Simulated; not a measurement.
# PbS2 (CdCl2 (3R octahedral) bulk): testing the settings of optics runs

Aim: run 4 optics inputs for PbS2 (CdCl2 (3R octahedral) bulk) as typed, and read from each log whether it ends well.

Computed with an electronic-structure code (plane waves, PAW; the settings change from run to run, as each input shows, unless a step's input says otherwise).

## Step 1: Starting point

It takes space group R-3m (No. 166, trigonal). Conventional cell: a = 3.820 Å, b = 3.820 Å, c = 17.692 Å, α = 90.00°, β = 90.00°, γ = 120.00°. Pb (site symmetry -3m) is surrounded by 6 S at 2.68 Å. S (site symmetry 3m) has 3 Pb at 2.68 Å in its first shell of neighbours.

Structure file:

```
Pb S
1.0
     1.90988    1.10267    5.89738
    -1.90988    1.10267    5.89738
     0.00000   -2.20534    5.89738
Pb S
1 2
Direct
  0.00000 0.00000 0.00000
  0.24725 0.24725 0.24725
  0.75275 0.75275 0.75275
```

The cell was relaxed beforehand with r2SCAN+rVV10; those runs aren't shown. No run includes spin-orbit coupling, which matters for Pb.

For scale, an earlier run with the standard settings (PBE, 6×6×6, gaussian width 0.1 eV, scissors 0 eV) gave tallest peak of ε₂: 16.1 at 3.05 eV.

## Step 2: Run 1

Contents of input.yaml:

```yaml
crystal:
  lattice:
    - [1.9098773987, 1.1026682303, 5.8973836042]
    - [-1.9098773987, 1.1026682303, 5.8973836042]
    - [0.0, -2.2053364605, 5.8973836042]
  atoms:
    - { symbol: Pb, position: [0.0, 0.0, 0.0] }
    - { symbol: S, position: [0.2472450479, 0.2472450479, 0.2472450479] }
    - { symbol: S, position: [0.7527549521, 0.7527549521, 0.7527549521] }
kpoints:
  mp_grid: { grid: [6, 6, 6] }
hamiltonian:
  xc: pbe
scf:
  occupations: { method: fermi_dirac, width: 0.02 }
output:
  optics:
    e_range: [0.5, 20]
    de: 40
    sigma: 0.15
    scissors: 0
    scheme: gaussian
    drude_damping: 0.02
    bands: { spectra_wanted_up_to: 20 }
```

The run is started by

```console
> dft run input.yaml --threads 4 --pin off --max-ram 3686MiB --backend cpu --events-out ev --progress --plain --runs-dir out
```

Log, shortened:

```text
Warning: RAYON_NUM_THREADS=4 ignored (pool sized by the plan → 4); use --threads N
[...]
Pseudopotentials: kind: paw
Pseudopotential: Pb, paw, valence charge 14, recommended cutoff 420 eV (normal), Pb.paw
Pseudopotential: S, paw, valence charge 6, recommended cutoff 420 eV (normal), S.paw
Functional definition: PBE
[...]
Crystal: 3 atoms, lattice volume = 74.518 Å³
Basis set: ecut = 420 eV, 1459 PW (Γ), FFT grids on a1−a3, a2−a3, a3
Bands: 17, of which v1, the nominal top of the filled ones, is band 13 counted from 1 (12 counted from 0)
Symmetry: 12 space group operations
Space group: R-3m (ITA 166), of the structure as read, at distance tolerance 4.2e-5 Å
k-points: 32 of 216
[...]
SCF iter   1: F=—  HF=-13710.364861 eV  |F-HF|=—  |Δ(HF+E_count)|=         —  Δρ=1.78e-3  dr2=2.27e-3  ethr=1.77e-3  ⟨swp⟩=7.4  Hψ=3307  notcnv=0
[...]
SCF iter  10: F=-13710.363351 eV  HF=-13710.363351 eV  |F-HF|=5.46e-12  |Δ(HF+E_count)|=  3.46e-11  Δρ=2.85e-8  dr2=7.59e-13  ethr=1.00e-12  ⟨swp⟩=2.3  Hψ=2071  notcnv=0
[...]
NSCF: frozen V_eff on 32 k-points
[...]
SCF converged after 10 iterations
Free energy (F): -13710.363351 eV
[...]
E sigma→0 (E₀):  -13710.363146 eV
Entropy (-TS):   -0.000411 eV (-0.137 meV/atom)
Fermi energy:    6.291725 eV
[...]
--- Band table (eV; the first three rows and the last of 32) ---
  k-point 0: bands = ["-10.1813", "-10.1813", "-10.1248", "-10.0618", "-10.0618", "-7.3895", "-5.3594", "-0.0846", "5.4062", "5.4062", "5.7672", "5.7672", "6.0801", "6.5703", "9.4778", "11.2251", "11.2251"]
[...]
```

Run time: 44 s. Hardware: 4 threads of Arm Neoverse V1, shared host; peak memory 0.77 GiB.

What is wrong: The run ended without an error, but left no usable result. The energy step is wider than the whole range. Fix: take a step of about 0.05 eV.

## Step 3: Run 2

input.yaml: that of step 2 with these lines changed.

```diff
@@ -12,3 +12,3 @@
 hamiltonian:
-  xc: pbe
+  xc: pbesol
 scf:
@@ -17,4 +17,4 @@
   optics:
-    e_range: [0.5, 20]
-    de: 40
+    e_range: [0, 6]
+    de: 0.2
     sigma: 0.15
@@ -23,2 +23,7 @@
     drude_damping: 0.02
-    bands: { spectra_wanted_up_to: 20 }
+    bands: scf
+    kdotp_interpolation: "off"
+  write_density: true
+  write_potential: true
+  elf: true
+  volumetric_format: npy
```

The run is started by

```console
> dft run input.yaml --threads 4 --pin off --max-ram 3686MiB --backend cpu --events-out ev --progress --plain --runs-dir out
```

Log, shortened:

```text
Warning: RAYON_NUM_THREADS=4 ignored (pool sized by the plan → 4); use --threads N
[...]
Pseudopotentials: kind: paw
Pseudopotential: Pb, paw, valence charge 14, recommended cutoff 420 eV (normal), Pb.paw
Pseudopotential: S, paw, valence charge 6, recommended cutoff 420 eV (normal), S.paw
Functional definition: PBEsol
[...]
Crystal: 3 atoms, lattice volume = 74.518 Å³
Basis set: ecut = 420 eV, 1459 PW (Γ), FFT grids on a1−a2, a2, −a2+a3
Bands: 17, of which v1, the nominal top of the filled ones, is band 13 counted from 1 (12 counted from 0)
Symmetry: 12 space group operations
Space group: R-3m (ITA 166), of the structure as read, at distance tolerance 4.2e-5 Å
k-points: 32 of 216
[...]
SCF iter   1: F=—  HF=-13524.681610 eV  |F-HF|=—  |Δ(HF+E_count)|=         —  Δρ=4.26e-3  dr2=2.20e-2  ethr=1.77e-3  ⟨swp⟩=7.3  Hψ=3313  notcnv=0
[...]
SCF iter   9: F=-13524.673065 eV  HF=-13524.673065 eV  |F-HF|=1.82e-12  |Δ(HF+E_count)|=  1.46e-11  Δρ=5.75e-8  dr2=2.86e-12  ethr=1.00e-12  ⟨swp⟩=3.9  Hψ=1869  notcnv=0
[...]
SCF converged after 9 iterations
Free energy (F): -13524.673065 eV
[...]
E sigma→0 (E₀):  -13524.672686 eV
Entropy (-TS):   -0.000758 eV (-0.253 meV/atom)
Fermi energy:    6.191066 eV
[...]
--- Band table (eV; the first three rows and the last of 32) ---
  k-point 0: bands = ["-10.2272", "-10.2272", "-10.1685", "-10.1036", "-10.1036", "-7.5029", "-5.4335", "-0.2240", "5.3157", "5.3157", "5.6826", "5.6826", "5.9975", "6.4144", "9.2443", "11.0479", "11.0479"]
[...]
```

Wall time 1.5 s (4 threads of Arm Neoverse V1, shared host); peak memory 0.37 GiB.

optics.tsv begins:

```
# drude_damping_ev = 2e-2
# drude_plasma_energy_squared_ev2(xx yy zz xy xz yz) = 0.008913 0.008913 0.027145 0.000000 -0.000000 0.000000
# drude_plasma_energy_ev(xx yy zz) = 0.094409 0.094409 0.164758
# f_sum_n_eff(xx yy zz) = 9.946599 9.946599 9.595521 of n_electrons = 26.000000
# n_bands = 17
# valid_up_to_ev = 4.600369
```

The dielectric function from optics.tsv (yy equals xx), one row in 2 (narrow peaks fall between the rows), cut at 4.6 eV, above which the bands summed leave lines out:

```csv
E (eV),ε₂ xx,ε₂ zz,ε₁ xx,ε₁ zz
0.20,0.05,4.88,13.84,37.78
0.60,1.25,16.36,15.96,-6.64
1.00,8.80,0.35,19.04,9.05
1.40,3.21,9.09,10.78,15.42
1.80,7.91,6.81,13.13,6.95
2.20,5.68,10.95,13.82,9.14
2.60,13.88,8.02,24.57,6.56
3.00,25.30,9.75,4.03,-0.12
3.40,5.54,2.63,1.14,0.59
3.80,6.82,4.73,5.42,8.05
4.20,14.46,3.52,6.67,5.86
4.60,14.73,6.25,-3.46,5.53
```

Tallest peaks of ε₂ in the range shown (mean of the periodic axes): 13.3 at 0.40 eV, 20.8 at 2.80 eV, 13.9 at 4.40 eV.

## Step 4: Run 3

input.yaml: that of step 3 with these lines changed.

```diff
@@ -17,3 +17,3 @@
   optics:
-    e_range: [0, 6]
+    e_range: [0.5, 30]
     de: 0.2
@@ -23,3 +23,3 @@
     drude_damping: 0.02
-    bands: scf
+    bands: { spectra_wanted_up_to: 30 }
     kdotp_interpolation: "off"
```

The run is started by

```console
> dft run input.yaml --threads 4 --pin off --max-ram 3686MiB --backend cpu --events-out ev --progress --plain --runs-dir out
```

Log, shortened:

```text
Warning: RAYON_NUM_THREADS=4 ignored (pool sized by the plan → 4); use --threads N
[...]
Pseudopotentials: kind: paw
Pseudopotential: Pb, paw, valence charge 14, recommended cutoff 420 eV (normal), Pb.paw
Pseudopotential: S, paw, valence charge 6, recommended cutoff 420 eV (normal), S.paw
Functional definition: PBEsol
[...]
Crystal: 3 atoms, lattice volume = 74.518 Å³
Basis set: ecut = 420 eV, 1459 PW (Γ), FFT grids on a1−a2, a2, −a2+a3
Bands: 17, of which v1, the nominal top of the filled ones, is band 13 counted from 1 (12 counted from 0)
Symmetry: 12 space group operations
Space group: R-3m (ITA 166), of the structure as read, at distance tolerance 4.2e-5 Å
k-points: 32 of 216
[...]
SCF iter   1: F=—  HF=-13524.681610 eV  |F-HF|=—  |Δ(HF+E_count)|=         —  Δρ=4.26e-3  dr2=2.20e-2  ethr=1.77e-3  ⟨swp⟩=7.3  Hψ=3313  notcnv=0
[...]
SCF iter   9: F=-13524.673065 eV  HF=-13524.673065 eV  |F-HF|=1.82e-12  |Δ(HF+E_count)|=  1.46e-11  Δρ=5.75e-8  dr2=2.86e-12  ethr=1.00e-12  ⟨swp⟩=3.9  Hψ=1869  notcnv=0
[...]
NSCF: frozen V_eff on 32 k-points
SCF converged after 9 iterations
Free energy (F): -13524.673065 eV
[...]
E sigma→0 (E₀):  -13524.672686 eV
Entropy (-TS):   -0.000758 eV (-0.253 meV/atom)
Fermi energy:    6.191066 eV
[...]
--- Band table (eV; the first three rows and the last of 32) ---
  k-point 0: bands = ["-10.2272", "-10.2272", "-10.1685", "-10.1036", "-10.1036", "-7.5029", "-5.4335", "-0.2240", "5.3157", "5.3157", "5.6826", "5.6826", "5.9975", "6.4144", "9.2443", "11.0479", "11.0479"]
[...]
```

Wall time 5.3 s (4 threads of Arm Neoverse V1, shared host); peak memory 0.43 GiB.

From the head of optics.tsv:

```
# drude_damping_ev = 2e-2
# drude_plasma_energy_squared_ev2(xx yy zz xy xz yz) = 0.008913 0.008913 0.027145 0.000000 0.000000 0.000000
# drude_plasma_energy_ev(xx yy zz) = 0.094409 0.094409 0.164758
# f_sum_n_eff(xx yy zz) = 25.389083 25.389083 25.170557 of n_electrons = 26.000000
# n_bands = 66
# n_bands_set_by = photon_energy
# valid_up_to_ev = 38.830501
```

The dielectric function from optics.tsv (yy equals xx), one row in 10 (narrow peaks fall between the rows):

```tsv
E (eV)	ε₂ xx	ε₂ zz	ε₁ xx	ε₁ zz
0.60	1.25	16.36	16.94	-5.68
2.60	13.88	8.02	25.63	7.58
4.60	14.73	6.25	-2.20	6.73
6.60	5.53	4.94	-3.33	-2.43
8.60	3.22	1.29	-0.58	-0.99
10.60	1.84	2.62	-1.48	-2.47
12.60	1.61	1.21	-1.12	-1.40
14.60	0.71	0.77	-0.78	-0.63
16.60	0.42	0.41	0.02	0.12
18.60	0.31	0.26	0.32	0.28
20.60	0.23	0.47	0.61	0.56
22.60	0.52	0.43	0.19	0.34
24.60	0.11	0.14	0.67	0.63
26.60	0.19	0.21	0.69	0.70
28.60	0.19	0.20	0.74	0.77
```

Tallest peaks of ε₂ (mean of the periodic axes): 20.8 at 2.80 eV, 13.9 at 4.40 eV, 15.7 at 5.00 eV. The range starts at 0.6 eV, above the onset, so lower lines are cut off.

## Step 5: Run 4

Contents of input.yaml:

```yaml
crystal:
  lattice:
    - [1.9098773987, 1.1026682303, 5.8973836042]
    - [-1.9098773987, 1.1026682303, 5.8973836042]
    - [0.0, -2.2053364605, 5.8973836042]
  atoms:
    - { symbol: Pb, position: [0.0, 0.0, 0.0] }
    - { symbol: S, position: [0.2472450479, 0.2472450479, 0.2472450479] }
    - { symbol: S, position: [0.7527549521, 0.7527549521, 0.7527549521] }
kpoints:
  mp_grid: { grid: [8, 8, 8] }
hamiltonian:
  xc: lda
scf:
  occupations: { method: fermi_dirac, width: 0.02 }
output:
  optics:
    e_range: [0, 20]
    de: 0.05
    sigma: 0.05
    scissors: 0
    scheme: fermi_dirac
    drude_damping: 0.2
    bands: { spectra_wanted_up_to: 20 }
```

The run is started by

```console
> dft run input.yaml --threads 4 --pin off --max-ram 3686MiB --backend cpu --events-out ev --progress --plain --runs-dir out
```

Log:

```text
Warning: RAYON_NUM_THREADS=4 ignored (pool sized by the plan → 4); use --threads N
basis.fft_grid_basis auto: the FFT boxes are laid along the combinations [[1, 0, -1], [0, 1, -1], [0, 0, 1]] of the cell's own vectors, 3.820, 3.820 and 6.296 Å long. The dense box has 27×27×45 points. Along the cell's own vectors, as sized, it would have 45×45×45, 2.78 times as many. Of the 12 symmetry operations that the crystal satisfies within crystal.symmetry.tolerance (time reversal apart; of a slab, those that keep its plane) the dense box along the cell's own vectors carries 12, and the one as laid loses 8 of those. basis.fft_grid_basis: typed keeps the cell's own vectors: state it where this run's energies or levels are differenced outside the engine with another run's, or held beside a run that keeps those vectors.
Engine: dft, aarch64-unknown-linux-gnu
Pseudopotentials: kind: paw
Pseudopotential: Pb, paw, valence charge 14, recommended cutoff 420 eV (normal), Pb.paw
Pseudopotential: S, paw, valence charge 6, recommended cutoff 420 eV (normal), S.paw
Functional definition: SPW92
  exchange = slater_x
  correlation = pw_c
Crystal: 3 atoms, lattice volume = 74.518 Å³
Basis set: ecut = 420 eV, 1459 PW (Γ), FFT grids on a1−a3, a2−a3, a3
Bands: 17, of which v1, the nominal top of the filled ones, is band 13 counted from 1 (12 counted from 0)
Symmetry: 12 space group operations
Space group: R-3m (ITA 166), of the structure as read, at distance tolerance 4.2e-5 Å
k-points: 65 of 512
Non-local potential: Pb, projectors of the file, l = 0: 2, l = 1: 2, l = 2: 2, l = 3: 2
Non-local potential: S, projectors of the file, l = 0: 2, l = 1: 2, l = 2: 2
PAW form: soft (Blöchl's): semilocal exchange-correlation on the pseudo side does not see the compensation charge
PAW frozen core: Pb, regenerated for the run's functional, and the local potential with it (the file was generated under x = pbe(κ = 0.804, μ = 0.2195149727645171), c = pbe(β = 0.06672455060314922))
PAW frozen core: S, regenerated for the run's functional, and the local potential with it (the file was generated under x = pbe(κ = 0.804, μ = 0.2195149727645171), c = pbe(β = 0.06672455060314922))
PAW one-centre angular grid: Pb, 590 points (default); XC on 64 Gauss nodes
PAW one-centre angular grid: S, 110 points (default); XC on 64 Gauss nodes
Initial density: superposition of atomic densities (neutral atoms: chi_scale 0, normalization atom), corrected by the library's trained network
Initial wavefunctions: pseudopotential atomic-orbital guess
Functional: x = slater, c = lda
SCF iter   1: F=—  HF=-13341.321206 eV  |F-HF|=—  |Δ(HF+E_count)|=         —  Δρ=6.01e-3  dr2=3.10e-2  ethr=1.77e-3  ⟨swp⟩=7.2  Hψ=6706  notcnv=0
preconditioner: auto → LDOS  [metal: Δε(μ)=0.023 eV  Ē_g=13.616 eV  σ=0.020 eV  W_gap=0.27  n_scr=16 (ndim 8)  ℏωp=21.9 eV  f_vac=0.027  D(μ)=0.97/eV (n_scr^D=2)  β→1.0]
SCF iter   2: F=—  HF=-13341.311668 eV  |F-HF|=—  |Δ(HF+E_count)|=   9.54e-3  Δρ=2.35e-3  dr2=5.25e-3  ethr=1.19e-4  ⟨swp⟩=3.0  Hψ=2908  notcnv=0
SCF iter   3: F=—  HF=-13341.309888 eV  |F-HF|=—  |Δ(HF+E_count)|=   1.78e-3  Δρ=6.66e-4  dr2=5.39e-4  ethr=2.02e-5  ⟨swp⟩=3.0  Hψ=2371  notcnv=0
SCF iter   4: F=—  HF=-13341.309714 eV  |F-HF|=—  |Δ(HF+E_count)|=   1.73e-4  Δρ=1.30e-4  dr2=1.71e-5  ethr=2.07e-6  ⟨swp⟩=3.0  Hψ=1955  notcnv=0
SCF iter   5: F=—  HF=-13341.309709 eV  |F-HF|=—  |Δ(HF+E_count)|=   4.95e-6  Δρ=2.50e-5  dr2=6.91e-7  ethr=6.59e-8  ⟨swp⟩=2.8  Hψ=1918  notcnv=0
SCF iter   6: F=—  HF=-13341.309708 eV  |F-HF|=—  |Δ(HF+E_count)|=   1.39e-6  Δρ=6.87e-6  dr2=5.07e-8  ethr=2.66e-9  ⟨swp⟩=2.1  Hψ=1541  notcnv=0
SCF iter   7: F=—  HF=-13341.309708 eV  |F-HF|=—  |Δ(HF+E_count)|=  3.82e-11  Δρ=1.32e-6  dr2=1.42e-9  ethr=1.95e-10  ⟨swp⟩=2.0  Hψ=1362  notcnv=0
SCF iter   8: F=—  HF=-13341.309708 eV  |F-HF|=—  |Δ(HF+E_count)|=  3.62e-10  Δρ=1.57e-7  dr2=1.91e-11  ethr=5.44e-12  ⟨swp⟩=2.8  Hψ=1960  notcnv=0
SCF iter   9: F=-13341.309708 eV  HF=-13341.309708 eV  |F-HF|=1.82e-12  |Δ(HF+E_count)|=  7.28e-12  Δρ=1.57e-8  dr2=2.76e-13  ethr=1.00e-12  ⟨swp⟩=3.3  Hψ=3122  notcnv=0
SCF 1 converged in 9 iterations: F = -13341.309708 eV  dr2 = 2.76e-13
NSCF: frozen V_eff on 65 k-points
Optics k sum: 0 of 65 k-points
[...]
output.optics: what the bands over the 49 summed would add to eps1, eps2 and the energy-loss function is held between a lower and an upper bound (7 Lanczos steps). eps1, eps2 and their loss function (loss_summed_bands) are given on every row as the summed bands alone make them. Along an axis, on a row where the two bounds hold the loss function to about 1 % of the greater of itself and 0.5 % of |1/eps|, its cell (loss_completed) is given, with the completed eps1 and eps2 that it is formed of (a cell that is left empty reads nan in the table and null in the record). The two bounds hold it so along every axis on all 400 rows up to 20.000 eV. The run works to bound the rows up to 20.000 eV and no higher ones: a peak of the loss function over that energy may be left empty with no warning. To have the run work for it, set output.optics.bands.spectra_wanted_up_to to a higher energy. perfect_screening_sum, loss_f_sum_n_eff and, beside carriers, perfect_screening_limit are those of loss_summed_bands: over the bounded function the two sums would run over rows that are not all bounded, and lack what the bands left out lay past the top of the energy grid. Bounded is said of the bands left out alone, which are those that the basis at basis.ecutwfc holds: it says nothing of that cutoff, of the k-point mesh, of what the sum inside its cells errs by (eps2_relative_error), of the factors of all_electron_strengths, nor of how far the SCF is converged. The bands left out are taken at the k-points, and what their mean over the points' cells stands off that by is in neither bound: the run's estimate of it, which the test of a row counts in, is 0.05 % of |eps| at the most among the values given; where the mean stood off by over 0.5 % the points' spread read 0.1 to 3 times that
SCF converged after 9 iterations
Free energy (F): -13341.309708 eV
Harris-Foulkes:  -13341.309708 eV  (|F-HF|=1.82e-12)
Internal energy: -13341.308722 eV  (E = F + TS)
E sigma→0 (E₀):  -13341.309215 eV
Entropy (-TS):   -0.000986 eV (-0.329 meV/atom)
Fermi energy:    6.022947 eV
--- Per-component energies (eV) ---
  E_band       = -87.649419
  E_kinetic    = 503.032342
  E_local      = -1699.171134  (includes V_loc(G=0)·N_el)
  E_nonlocal   = 416.127695
  E_hartree    = 677.644271
  E_xc         = -407.943037
  E_vxc        = -304.611167  (∫ρ·V_xc dr)
  E_paw        = -11246.850588  (= ΣΔE_a)
  E_vpaw       = -358.315746  (= ΣTr[D̂ρ^β])
  E_aug_tail   = 0.000050  (compensation charges beyond the density's cutoff)
  E_ewald      = -1584.377003
  E_core_change = 0.228681  (= ΣΔE_core)
  E_smearing   = -0.000986  (= −TS)
  E_closure    = 0.000000  (closes the sum)
  Σ components = -13341.309708   (vs F -13341.309708, Δ=0.00e0)
--- Band table (eV; the first three rows and the last of 65) ---
  k-point 0: bands = ["-10.3724", "-10.3724", "-10.3082", "-10.2446", "-10.2446", "-7.6556", "-5.5591", "-0.4295", "5.1624", "5.1624", "5.5376", "5.5376", "5.8501", "6.1696", "9.0186", "10.8257", "10.8257"]
  k-point 1: bands = ["-10.4043", "-10.3567", "-10.2933", "-10.2581", "-10.2434", "-7.4891", "-5.4358", "-0.4658", "3.9785", "4.7943", "4.8552", "5.5357", "5.8288", "7.1084", "9.6684", "10.6198", "11.1735"]
  k-point 2: bands = ["-10.4895", "-10.3284", "-10.2916", "-10.2468", "-10.2301", "-6.9978", "-5.1610", "-0.7643", "2.8252", "3.7135", "4.3018", "5.4312", "5.5489", "7.3278", "10.1759", "11.6159", "11.8458"]
  k-point 64: bands = ["-10.3722", "-10.3722", "-10.3080", "-10.2446", "-10.2446", "-7.4547", "-5.9867", "0.3361", "3.9984", "4.9650", "4.9650", "5.7331", "5.7331", "7.7512", "9.2141", "11.0182", "11.0182"]
```

Run time: 84 s. Hardware: 4 threads of Arm Neoverse V1, shared host; peak memory 1.1 GiB.

optics.tsv begins:

```
# eps2_relative_error = 0.0013
# drude_weight_relative_error = 0.0095
# drude_damping_ev = 2e-1
# drude_plasma_energy_squared_ev2(xx yy zz xy xz yz) = 0.339827 0.339827 0.518835 0.000000 0.000000 0.000000
# drude_plasma_energy_ev(xx yy zz) = 0.582947 0.582947 0.720302
# f_sum_n_eff(xx yy zz) = 22.145429 22.145429 22.140070 of n_electrons = 26.000000
# n_bands = 49
# n_bands_set_by = photon_energy
# valid_up_to_ev = 27.524742
```

The dielectric function from optics.tsv (yy equals xx), one row in 25 (narrow peaks fall between the rows):

```tsv
E (eV)	ε₂ xx	ε₂ zz	ε₁ xx	ε₁ zz
0.05	32.18	49.34	10.48	14.01
1.30	3.90	7.19	14.96	12.51
2.55	9.47	10.63	16.88	3.54
3.80	7.65	4.07	5.11	9.23
5.05	14.73	10.91	-1.64	6.22
6.30	5.95	8.59	-2.71	-4.88
7.55	2.38	3.49	-1.77	-2.20
8.80	4.14	2.10	-0.02	-0.85
10.05	2.60	4.26	-1.51	-0.78
11.30	1.61	1.88	-1.05	-1.56
12.55	1.38	1.24	-0.86	-0.93
13.80	0.88	0.79	-0.76	-0.71
15.05	0.42	0.50	-0.38	-0.33
16.30	0.36	0.35	0.00	0.04
17.55	0.35	0.37	0.13	0.06
18.80	0.24	0.23	0.28	0.28
```

Tallest peaks of ε₂ (mean of the periodic axes): 12.1 at 0.30 eV, 16.0 at 2.95 eV, 13.6 at 5.00 eV. At the low end of the range, 0.05 eV, ε₂ stands higher still (37.9). The bands are partly filled, so the low end hangs on the mesh and the damping.

## Step 6: Summary

```tsv
run	settings	ended	result	fault	time
1	PBE, 6×6×6, gaussian width 0.15 eV, scissors 0 eV	ended, no usable result		the energy step is wider than the whole range	44 s
2	PBEsol, 6×6×6, gaussian width 0.15 eV, scissors 0 eV	converged	tallest peak of ε₂: 20.8 at 2.80 eV (complete to 4.6 eV)		1.5 s
3	PBEsol, 6×6×6, gaussian width 0.15 eV, scissors 0 eV	converged	tallest peak of ε₂: 20.8 at 2.80 eV (the range starts at 0.6 eV, above the onset)		5.3 s
4	LDA, 8×8×8, fermi-dirac width 0.05 eV, scissors 0 eV	converged	tallest peak of ε₂: 16.0 at 2.95 eV, under the rise at the low end (37.9 at 0.05 eV)		84 s
```

1 ended, no usable result, 3 converged. These numbers test the settings; they aren't properties of the solid.
